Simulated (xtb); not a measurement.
**Mg2Se2 ((MgSe)2 ring): GFN0-xTB**

Aim: the electronic atomisation energy of Mg2Se2 ((MgSe)2 ring) at GFN0-xTB, from 3 runs. 

The calculation is run with xtb 6.7.1.

8 further runs of the same task are left out: 8 set aside as unsound or not needed.

**1. Starting point**

The species is Mg2Se2 (4 atoms), meant as a singlet with charge 0. The shape comes from GFN2-xTB, which is rough for such elements, and wasn't checked as a minimum.

Bond lengths: Mg1–Se2 2.439 Å, Se2–Mg3 2.440 Å, Mg1–Se4 2.440 Å, Mg3–Se4 2.440 Å. Angles: Mg1–Se2–Mg3 72.9°, Se2–Mg1–Se4 107.1°, Se2–Mg3–Se4 107.1°, Mg1–Se4–Mg3 72.9°.

**2. Energy and forces at GFN0-xTB**

Contents of xcontrol:

```
$chrg 0
$spin 0
$end
```

Contents of start.xyz:

```xyz
4
start
Mg     0.498460     0.444570    -1.286650
Se    -1.219080     1.536030     0.057670
Mg    -0.497100    -0.442980     1.288340
Se     1.217730    -1.537620    -0.059350
```

Run with:

```sh
$ xtb start.xyz --gfn 0 --grad -I xcontrol > xtb.out
```

The program printed:

```text
* xtb version 6.7.1
[...]
          :  # basis functions                  40          :
[...]
          :  # electrons                        16          :
[...]
 Zeroth order Hamiltonian       ...        0 min,  0.000 sec ( 10.655%)
[...]
         ::                     SUMMARY                     ::
         :::::::::::::::::::::::::::::::::::::::::::::::::::::
         :: total energy              -8.083395267181 Eh    ::
         :: gradient norm              0.003544897216 Eh/a0 ::
         :: HOMO-LUMO gap              3.415802901158 eV    ::
         ::.................................................::
         :: H0 energy                 -8.015651236870 Eh    ::
         :: repulsion energy           0.011164707277 Eh    ::
         :: electrostat energy        -0.078023293494 Eh    ::
         :: -> Gsolv                   0.000000000000 Eh    ::
         ::    -> Gsasa                0.000000000000 Eh    ::
         ::    -> Gshift               0.000000000000 Eh    ::
         :: dispersion energy         -0.000885444094 Eh    ::
         :: short-range corr.          0.000000000000 Eh    ::
         :: add. restraining           0.000000000000 Eh    ::
         :: total charge               0.000000000000 e     ::
         :::::::::::::::::::::::::::::::::::::::::::::::::::::
[...]
         8        2.0000           -0.4037029             -10.9853 (HOMO)
         9                         -0.2781745              -7.5695 (LUMO)
[...]
     #   Z          covCN         q      C6AA      α(0)
     1  12 Mg       2.502     0.293    88.097    22.581
     2  34 Se       1.604    -0.293   237.272    26.921
     3  12 Mg       2.502     0.293    88.098    22.581
     4  34 Se       1.604    -0.293   237.268    26.920
[...]
     #   Z sym  total        # sym  WBO       # sym  WBO       # sym  WBO
 ---------------------------------------------------------------------------
     1  12 Mg   0.652 --     2 Se   0.284     4 Se   0.283
     2  34 Se   0.583 --     1 Mg   0.284     3 Mg   0.283
     3  12 Mg   0.651 --     2 Se   0.283     4 Se   0.283
     4  34 Se   0.582 --     1 Mg   0.283     3 Mg   0.283
 ---------------------------------------------------------------------------
[...]
          | TOTAL ENERGY               -8.083395267181 Eh   |
          | GRADIENT NORM               0.003544897216 Eh/α |
          | HOMO-LUMO GAP               3.415802901158 eV   |
           -------------------------------------------------
[...]
```

Standard error:

```text
normal termination of xtb
```

It took 0.042 s on 1 thread of Intel Xeon Platinum 8488C (Sapphire Rapids), shared host.

**3. The Mg atom: a single-point energy at GFN0-xTB**

Contents of .CHRG:

```
0
```

Contents of .UHF:

```
0
```

Contents of input.xyz:

```xyz
1

Mg     0.00000000     0.00000000     0.00000000
```

Run the same way, it converges to -0.65411 Eh (log not shown).

**4. The Se atom: a single-point energy at GFN0-xTB**

Contents of coord:

```
$coord angs
     0.0000000     0.0000000     0.0000000  Se
$end
```

Run the same way, it converges to -3.19044 Eh (log not shown).

**5. Outcome**

At GFN0-xTB:

| quantity | value |
| --- | --- |
| molecule: total energy | -8.08340 Eh |
| molecule: dipole moment | 0.05 D |
| molecule: HOMO energy | -10.99 eV |
| molecule: LUMO energy | -7.57 eV |
| molecule: HOMO–LUMO gap | 3.42 eV |
| molecule: dispersion energy | -2.32 kJ/mol |
| molecule: largest force on an atom | 0.120 eV/Å |
| molecule: mean polarisability (D4 model) | 99.0 bohr³ |
| Mg atom: total energy | -0.65411 Eh |
| Mg atom: dipole moment | 0.00 D |
| Mg atom: HOMO energy | -8.90 eV |
| Mg atom: LUMO energy | -3.39 eV |
| Mg atom: HOMO–LUMO gap | 5.51 eV |
| Mg atom: mean polarisability (D4 model) | 75.6 bohr³ |
| Se atom: total energy | -3.19044 Eh |
| Se atom: dipole moment | 0.00 D |
| Se atom: HOMO energy (partly filled) | -11.35 eV |
| Se atom: LUMO energy | -0.09 eV |
| Se atom: mean polarisability (D4 model) | 25.7 bohr³ |
| electronic atomisation energy | 10.729 eV |

**Reading.** The method runs without spin polarisation, so open shells lack the exchange term that lowers high spin: such energies come out too high. Taking the molecule apart into free atoms costs 10.73 eV (1035 kJ/mol), before zero-point energy and without spin-orbit coupling. Tight-binding and semi-empirical models aren't fitted to free atoms, so this value can be far from the true one. 
